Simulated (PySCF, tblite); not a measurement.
# C3H9GaOS2: geometry, infrared bands and NMR shifts

What infrared bands and NMR shifts should C3H9GaOS2 (`[H][Ga@TB2-]([H])([H])[S@@+]1CC[S@@](=O)C1`) show?

Computed with tblite 0.8.0 and PySCF 2.14.0, with density-fitted response routines of our own, on a single molecule in the gas phase. Atoms are numbered from 0 throughout.

**1. Starting geometry**

16 atoms, charge 0, multiplicity 1; geometry from: force field or distance geometry start.

Bonds of the start (Å): O0–S1 1.50, S1–C2 1.77, C2–C3 1.52, C3–S4 1.80, S4–Ga5 2.19, S4–C6 1.79, C6–S1 1.82, C2–H7 1.10, C2–H8 1.11, C3–H9 1.09, C3–H10 1.10, Ga5–H11 1.61, Ga5–H12 1.63, Ga5–H13 1.60, C6–H14 1.09, C6–H15 1.11.

**2. Relaxing the molecule with GFN2-xTB**

Job settings and geometry (Å):

```
{"job": {"kind": "relax", "xc": "GFN2-xTB", "basis": "xTB"}, "charge": 0, "multiplicity": 1}
O     -2.863500    -1.796300     0.319500
S     -1.726300    -1.054700     0.956300
C     -1.764600     0.707800     0.750500
C     -0.646600     1.114400    -0.188600
S      0.676100     0.082100     0.460200
Ga     2.558500     0.289400    -0.643100
C     -0.118200    -1.501500     0.240700
H     -2.762400     1.009000     0.390200
H     -1.540400     1.182600     1.723700
H     -0.395600     2.173100    -0.134700
H     -0.938200     0.808200    -1.208700
H      3.046500    -1.061700    -1.367300
H      3.719100     0.677900     0.432800
H      2.585000     1.444300    -1.749400
H     -0.211100    -1.763000    -0.818100
H      0.374200    -2.302700     0.824500
```

Launch:

```
OMP_NUM_THREADS=1 python probes_run.py task.json out
```

One launch serves the whole session: the jobs run in the order shown.

Output:

```text
step      E/eV     max force
  0    -617.02493    5.003
  1    -617.58658    2.634
  2    -617.94745    1.363
  3    -618.04635    0.898
  4    -618.11342    0.743
  5    -618.17126    0.579
  6    -618.20755    0.556
  7    -618.23472    0.539
  8    -618.25168    0.275
  9    -618.26024    0.203
 10    -618.26650    0.232
 11    -618.27197    0.237
 12    -618.27656    0.146
 13    -618.28133    0.170
 14    -618.28678    0.207
 15    -618.29243    0.257
 16    -618.29677    0.164
 17    -618.29948    0.117
 18    -618.30177    0.120
 19    -618.30450    0.171
 20    -618.30748    0.159
 21    -618.31060    0.149
 22    -618.31405    0.155
 23    -618.31816    0.193
 24    -618.32298    0.228
 25    -618.32811    0.162
 26    -618.33324    0.161
 27    -618.33890    0.228
 28    -618.34596    0.269
 29    -618.35403    0.251
 30    -618.36241    0.202
 31    -618.37117    0.230
 32    -618.37928    0.267
 33    -618.38803    0.280
 34    -618.39862    0.294
 35    -618.40871    0.192
 36    -618.41123    0.704
 37    -618.42259    0.271
 38    -618.42946    0.366
 39    -618.44617    0.445
 40    -618.45987    0.267
 41    -618.46701    0.221
 42    -618.47445    0.180
 43    -618.47959    0.196
 44    -618.48391    0.176
 45    -618.48609    0.141
 46    -618.48759    0.108
 47    -618.48878    0.080
 48    -618.48967    0.073
 49    -618.49027    0.071
 50    -618.49076    0.056
 51    -618.49130    0.050
 52    -618.49177    0.049
 53    -618.49214    0.044
 54    -618.49246    0.048
 55    -618.49279    0.048
 56    -618.49315    0.045
 57    -618.49350    0.043
 58    -618.49380    0.037
 59    -618.49408    0.045
 60    -618.49437    0.048
 61    -618.49466    0.044
 62    -618.49496    0.039
 63    -618.49525    0.046
 64    -618.49559    0.054
 65    -618.49595    0.058
 66    -618.49629    0.052
 67    -618.49656    0.037
 68    -618.49676    0.038
 69    -618.49699    0.045
 70    -618.49737    0.058
 71    -618.49800    0.094
 72    -618.49896    0.118
 73    -618.50025    0.131
 74    -618.50178    0.155
 75    -618.50347    0.130
 76    -618.50515    0.227
 77    -618.50569    0.246
 78    -618.50684    0.214
 79    -618.50845    0.153
 80    -618.50915    0.064
 81    -618.51004    0.070
 82    -618.51086    0.073
 83    -618.51173    0.071
 84    -618.51276    0.055
 85    -618.51326    0.045
 86    -618.51361    0.048
 87    -618.51408    0.052
 88    -618.51492    0.088
 89    -618.51625    0.153
 90    -618.51799    0.116
 91    -618.51715    0.463
 92    -618.52154    0.141
 93    -618.52357    0.090
 94    -618.52656    0.411
 95    -618.53065    0.101
 96    -618.53482    0.121
 97    -618.53770    0.479
 98    -618.54386    0.091
 99    -618.54736    0.084
100    -618.54686    0.511
101    -618.55093    0.116
102    -618.55213    0.113
103    -618.55652    0.437
104    -618.56161    0.254
105    -618.56744    0.173
106    -618.57356    0.183
107    -618.57620    0.143
108    -618.57863    0.203
109    -618.58249    0.188
110    -618.58554    0.137
111    -618.59012    0.167
112    -618.59463    0.267
113    -618.60226    0.203
114    -618.61808    0.242
115    -618.64434    0.305
116    -618.66847    0.492
117    -618.68491    0.686
118    -618.69712    0.641
119    -618.70513    0.673
120    -618.70823    0.690
121    -618.71168    0.657
122    -618.71660    0.650
123    -618.72038    0.659
124    -618.72734    0.696
125    -618.73700    0.706
126    -618.74903    0.750
127    -618.76102    0.712
128    -618.77289    0.723
129    -618.78960    0.710
130    -618.81098    0.767
131    -618.83966    0.811
132    -618.86823    0.760
133    -618.89128    0.603
134    -618.90952    0.461
135    -618.93032    0.523
136    -618.95031    0.561
137    -618.96851    0.580
138    -618.98761    0.629
139    -619.01031    0.712
140    -619.03002    0.497
141    -619.04126    0.301
142    -619.04765    0.241
143    -619.05322    0.209
144    -619.05947    0.223
145    -619.06695    0.207
146    -619.07598    0.217
147    -619.08680    0.271
148    -619.09785    0.291
149    -619.10923    0.332
150    -619.11736    0.288
151    -619.12496    0.269
152    -619.13177    0.264
153    -619.14047    0.265
154    -619.14860    0.234
155    -619.16058    0.258
156    -619.17301    0.232
157    -619.18465    0.274
158    -619.19386    0.311
159    -619.20176    0.311
160    -619.20820    0.211
161    -619.21455    0.274
162    -619.21993    0.194
163    -619.22454    0.194
164    -619.22812    0.133
165    -619.23325    0.197
166    -619.23924    0.198
167    -619.24620    0.327
168    -619.25138    0.267
169    -619.24938    0.432
170    -619.25823    0.278
171    -619.26177    0.216
172    -619.27214    0.258
173    -619.27588    0.197
174    -619.28146    0.189
175    -619.28438    0.488
176    -619.29260    0.320
177    -619.29785    0.174
178    -619.30132    0.385
179    -619.30763    0.145
180    -619.31077    0.118
181    -619.31335    0.094
182    -619.31407    0.112
183    -619.31465    0.051
184    -619.31528    0.050
185    -619.31601    0.054
186    -619.31675    0.064
187    -619.31723    0.047
188    -619.31752    0.041
189    -619.31772    0.044
190    -619.31791    0.039
191    -619.31814    0.042
192    -619.31838    0.045
193    -619.31859    0.060
194    -619.31878    0.064
195    -619.31898    0.062
196    -619.31922    0.051
197    -619.31949    0.043
198    -619.31977    0.051
199    -619.32002    0.041
200    -619.32022    0.029
201    -619.32036    0.027
202    -619.32044    0.018
203    -619.32049    0.016
204    -619.32052    0.013
205    -619.32055    0.013
206    -619.32058    0.014
207    -619.32062    0.014
208    -619.32067    0.014
209    -619.32073    0.013
210    -619.32080    0.016
211    -619.32087    0.024
212    -619.32095    0.028
213    -619.32103    0.026
214    -619.32110    0.018
215    -619.32116    0.014
216    -619.32122    0.014
217    -619.32127    0.017
218    -619.32132    0.019
219    -619.32135    0.013
220    -619.32136    0.010
```

Relaxation path: (not every step is listed)

```tsv
step	energy from step 0 (eV)	largest force (eV/Å)
0	0.0000	5.0028
1	-0.5616	2.6336
2	-0.9225	1.3632
3	-1.0214	0.8982
4	-1.0885	0.7431
5	-1.1463	0.5789
6	-1.1826	0.5557
7	-1.2098	0.5393
8	-1.2267	0.2752
28	-1.3210	0.2690
48	-1.4647	0.0729
68	-1.4718	0.0377
88	-1.4900	0.0878
108	-1.5537	0.2027
128	-1.7480	0.7232
148	-2.0729	0.2906
168	-2.2264	0.2665
188	-2.2926	0.0408
208	-2.2957	0.0145
215	-2.2962	0.0137
216	-2.2963	0.0141
217	-2.2963	0.0173
218	-2.2964	0.0188
219	-2.2964	0.0131
220	-2.2964	0.0099
```

Close pairs (by a distance rule), those that changed most:

```tsv
bond	before (Å)	after (Å)	change (Å)
O0–Ga5	5.889	2.001	-3.887
S4–Ga5	2.192	3.240	+1.049
Ga5–H12	1.630	1.553	-0.076
S1–C2	1.775	1.844	+0.070
Ga5–H11	1.609	1.539	-0.070
Ga5–H13	1.599	1.559	-0.040
S1–C6	1.816	1.838	+0.022
C3–S4	1.799	1.819	+0.020
```

The final coordinates are the input of the step that follows.

**3. Harmonic vibrations with GFN2-xTB**

Job settings and geometry (Å):

```
{"job": {"kind": "ir", "xc": "GFN2-xTB", "basis": "xTB"}, "charge": 0, "multiplicity": 1}
O     -0.379220    -1.677347    -0.602893
S     -0.801881    -1.111296     0.715159
C     -1.449485     0.563869     0.295066
C     -0.457603     1.645774     0.675156
S      1.219110     0.965232     0.492773
Ga     0.916152    -1.076508    -2.005291
C      0.756217    -0.475095     1.453022
H     -1.599305     0.519034    -0.784751
H     -2.405296     0.686237     0.801455
H     -0.583477     1.965203     1.710831
H     -0.531986     2.509648     0.016855
H      0.580544    -2.197191    -3.005592
H      2.280933    -1.179486    -1.271015
H      0.370475     0.341014    -2.357858
H      1.513072    -1.250320     1.362038
H      0.564152    -0.219826     2.493633
```

Output:

```text
mode    cm-1     km/mol
  1      65.2      0.74
  2      80.7      3.34
  3     111.3      0.28
  4     184.0      2.66
  5     246.5     37.92
  6     271.8      4.47
  7     301.5      8.28
  8     325.2      0.62
  9     408.8      1.66
 10     443.8     17.47
 11     468.7     51.03
 12     498.4    132.57
 13     631.6      3.10
 14     654.0    304.10
 15     655.7    194.62
 16     707.8      3.75
 17     735.0    411.64
 18     741.7     97.86
 19     775.4    202.53
 20     795.2     87.07
 21     821.1     16.49
 22     918.6      4.30
 23     990.5    267.93
 24    1017.4     44.72
 25    1034.1      3.75
 26    1076.9      6.68
 27    1107.4      2.20
 28    1128.2      6.76
 29    1212.4      0.73
 30    1234.4      7.03
 31    1366.5      7.10
 32    1402.9      9.75
 33    1437.8      6.42
 34    1611.2    176.53
 35    1697.3    487.92
 36    1782.1    459.82
 37    2969.3      8.81
 38    2983.0      1.20
 39    2985.6      1.58
 40    3013.3      6.06
 41    3018.2      0.94
 42    3024.2      1.99
```

The strongest bands and the atoms that carry them (share of the mass-weighted mode):

```tsv
cm⁻¹	km/mol	atoms
654	304.1	H13 26 %, H12 23 %, C2 17 %, H11 12 %
656	194.6	C2 25 %, H13 19 %, S1 18 %, H12 10 %
735	411.6	H13 42 %, H12 31 %, C6 14 %
775	202.5	H11 35 %, H13 23 %, H12 21 %
990	267.9	O0 59 %, S1 25 %
1611	176.5	H13 67 %, H12 29 %
1697	487.9	H12 67 %, H13 30 %
1782	459.8	H11 94 %
```

The optimised geometry no longer has the bonds of the starting formula, so what follows describes that rearranged structure.

**4. NMR shieldings: PBE0/pcSseg-1**

Same as in step 3 but for these lines:

```diff
@@ -1,2 +1,2 @@
-{"job": {"kind": "ir", "xc": "GFN2-xTB", "basis": "xTB"}, "charge": 0, "multiplicity": 1}
+{"job": {"kind": "nmr", "xc": "PBE0", "basis": "pcSseg-1"}, "charge": 0, "multiplicity": 1}
 O     -0.379220    -1.677347    -0.602893
```

Method: GIAO PBE0/pcSseg-1 NMR shielding, non-relativistic, gas phase.

Output:

```text
coarse grid: 63016 points
cycle   1  E = -2914.9376456797  dE =  5.776e-01  |g| = 1.184e+00  |ddm| = 3.874e+00
cycle   2  E = -2914.4843330114  dE =  4.533e-01  |g| = 1.933e+00  |ddm| = 2.392e+00
cycle   3  E = -2915.0766878146  dE = -5.924e-01  |g| = 4.306e-01  |ddm| = 1.966e+00
cycle   4  E = -2915.1085788613  dE = -3.189e-02  |g| = 8.952e-02  |ddm| = 3.709e-01
cycle   5  E = -2915.1095050887  dE = -9.262e-04  |g| = 1.341e-02  |ddm| = 7.498e-02
cycle   6  E = -2915.1095362392  dE = -3.115e-05  |g| = 5.388e-03  |ddm| = 2.076e-02
cycle   7  E = -2915.1095433822  dE = -7.143e-06  |g| = 1.453e-03  |ddm| = 6.957e-03
final grid: 129968 points
cycle   8  E = -2915.1095446411  dE =  3.126e-07  |g| = 2.030e-03  |ddm| = 4.230e-03
cycle   9  E = -2915.1095433529  dE =  1.288e-06  |g| = 3.019e-03  |ddm| = 4.833e-03
cycle  10  E = -2915.1095456787  dE = -2.326e-06  |g| = 1.309e-04  |ddm| = 3.004e-03
cycle  11  E = -2915.1095456827  dE = -3.964e-09  |g| = 4.121e-05  |ddm| = 1.539e-04
cycle  12  E = -2915.1095456831  dE = -3.638e-10  |g| = 1.144e-05  |ddm| = 4.757e-05
converged SCF energy = -2915.1095456831

GIAO shielding tensors (ppm)
atom      isotropic    diamagn.    paramagn.     s11        s22        s33       span
  0 O      314.520     398.657     -84.137    158.408    306.877    478.274    319.866
  1 S      132.130    1053.033    -920.903     69.864    125.612    200.915    131.051
  2 C      125.903     255.109    -129.205     84.410    122.258    171.041     86.632
  3 C      144.072     250.393    -106.322    105.447    155.889    170.879     65.432
  4 S      454.188    1056.419    -602.231    265.516    399.384    697.663    432.147
  5 Ga    1478.105    2637.570   -1159.465   1425.207   1471.372   1537.736    112.529
  6 C      122.083     257.817    -135.734     88.614    123.458    154.175     65.561
  7 H       27.979      30.220      -2.242     24.327     26.610     32.999      8.671
  8 H       28.475      29.672      -1.196     23.130     27.154     35.142     12.012
  9 H       29.048      30.104      -1.056     21.832     27.014     38.297     16.464
 10 H       28.045      29.239      -1.194     22.751     25.150     36.235     13.484
 11 H       27.437      29.107      -1.671     19.998     23.077     39.235     19.237
 12 H       27.248      29.725      -2.477     20.112     26.084     35.547     15.435
 13 H       27.076      29.357      -2.281     20.171     26.691     34.364     14.193
 14 H       26.943      30.536      -3.593     23.674     24.134     33.020      9.346
 15 H       28.674      30.960      -2.286     21.556     26.821     37.645     16.089
```

Wall time 54 s (1 thread of Arm Neoverse V1, shared host); peak memory 0.94 GiB.

Shifts follow as δ = σ(reference) − σ, with reference shieldings (ppm) from runs at the same level and on the same kind of geometry: 1H TMS 31.72, 13C TMS 186.9, 17O H2O 336.1, 33S CS2 504. The references are single molecules in the gas phase, so shifts against H2O, NH3, PH3, H3PO4 or CFCl3 are not on the usual liquid scales and can be off by tens of ppm. Each atom is listed at this fixed geometry, with no averaging over motion; a spectrum would average atoms that exchange fast.

```tsv
atoms	σ (ppm)	δ (ppm)
C6	122.1	64.8
C2	125.9	61.0
C3	144.1	42.9
H14	26.94	4.77
H13	27.08	4.64
H12	27.25	4.47
H11	27.44	4.28
H7	27.98	3.74
H10	28.05	3.67
H8	28.48	3.24
H15	28.67	3.04
H9	29.05	2.67
O0	314.5	21.6
S1	132	372
S4	454	50
Ga5	1478	–
```

The run also stored atomic charges by several schemes (e):

```tsv
atoms	Mulliken	IAO	Hirshfeld	ESP fit
O0	-0.67	-0.76	-0.24	-0.30
S1	0.68	1.07	0.38	0.22
C2	-0.36	-0.40	-0.07	0.21
C3	-0.29	-0.35	-0.07	-0.30
S4	0.06	0.20	0.08	-0.07
Ga5	0.43	0.24	0.19	0.53
C6	-0.43	-0.51	-0.08	-0.37
```

Mayer bond orders: O0–S1 1.28, S1–C2 0.92, C2–C3 0.99, C3–S4 0.98, S4–Ga5 0.01, S4–C6 1.01, C6–S1 0.89.

Ring of atoms S1, C2, C3, S4, C6: NICS(0) -7.5, NICS(1) -5.3, NICS(1)zz -9.3 ppm (means of both faces).

The fields below are evaluated on a grid from the run's orbitals.

Frontier orbitals at PBE0/pcSseg-1, with the share of their density that lies nearest to each atom:

```tsv
orbital	energy (eV)	lies on
HOMO	-6.48	H11 33 %; S4 25 %; H12, H13 about 12 % each
LUMO	-0.87	S1 33 %; S4 22 %; C6 10 %
```

ELF in a plane through or near 5 of the atoms.

Values, 10 rows by 14 columns:
```
0.00 0.00 0.00 0.00 0.00 0.00 0.00 0.00 0.00 0.00 0.00 0.00 0.00 0.00
0.00 0.00 0.00 0.00 0.00 0.00 0.00 0.00 0.00 0.00 0.00 0.00 0.00 0.00
0.00 0.00 0.01 0.02 0.01 0.07 0.00 0.31 0.05 0.01 0.00 0.00 0.00 0.00
0.00 0.02 0.94 0.90 0.20 0.27 0.03 1.00 0.66 0.14 0.01 0.00 0.00 0.00
0.00 0.30 1.00 1.00 0.19 0.13 0.07 0.46 0.38 0.44 0.05 0.00 0.00 0.00
0.00 0.03 0.67 0.52 0.14 0.31 0.16 0.26 0.09 0.17 0.60 0.02 0.00 0.00
0.00 0.00 0.01 0.10 0.24 0.02 0.14 0.34 0.68 0.20 0.00 0.00 0.00 0.00
0.00 0.00 0.00 0.02 0.11 0.04 0.99 0.80 0.99 0.99 0.00 0.00 0.00 0.00
0.00 0.00 0.00 0.00 0.00 0.00 0.79 0.19 0.21 0.13 0.00 0.00 0.00 0.00
0.00 0.00 0.00 0.00 0.00 0.00 0.00 0.00 0.00 0.00 0.00 0.00 0.00 0.00
```
The map spans 12.5 Å across and 9.9 Å up, centred on the molecule. Atoms in the plane (x, y in Å): C6 (0.4, -1.6), H7 (0.4, 1.7), H11 (-3.6, 0.8), H14 (-0.4, -2.4), H15 (1.4, -2.1).

On the surface of density 0.002 e/bohr³ the electrostatic potential runs from -1.57 to 2.14 V.

**5. Summary of results**

| quantity | value |
| --- | --- |
| strongest single infrared mode (GFN2-xTB) | 1697 cm⁻¹, 488 km/mol |
| zero-point energy (GFN2-xTB) | 67.1 kcal/mol |
| 13C shifts against TMS (PBE0/pcSseg-1) | 64.8, 61.0, 42.9 ppm |
| 1H shifts against TMS (PBE0/pcSseg-1) | 4.77, 4.64, 4.47, 4.28, 3.74, 3.67, 3.24, 3.04, 2.67 ppm |
| 17O shifts against H2O (PBE0/pcSseg-1) | 21.6 ppm |
| 33S shifts against CS2 (PBE0/pcSseg-1) | 372, 50 ppm |
| shieldings of Ga (PBE0/pcSseg-1) | Ga5 1478.1 ppm |
| surface potential, least and greatest | -1.57 V and 2.14 V |

**Reading.** Relaxing lowered the energy by 2.296 eV in 220 steps; the close pair that moved most is O0–Ga5, from 5.889 to 2.001 Å. All 42 modes are real, so the xTB geometry is a minimum. The strongest single mode, at 1697 cm⁻¹, moves mainly H12. Unscaled tight-binding wavenumbers are off by several per cent, some by more. Its intensities can rank the bands wrongly. The structure rearranged or came apart on optimisation; the results belong to the end geometry, not to the formula as drawn. Shifts at one fixed geometry are not the observed spectrum, which averages over the motion. At PBE0/pcSseg-1: Shielding is most anisotropic at S4 (span 432 ppm, paramagnetic term -602 ppm). At PBE0/pcSseg-1, counted by nearest atom on the grid, the HOMO lies on H11 33 %; S4 25 %, the LUMO on S1 33 %; S4 22 %. Spin-orbit coupling is left out, which matters for shieldings and couplings at and beside the heavy atoms.
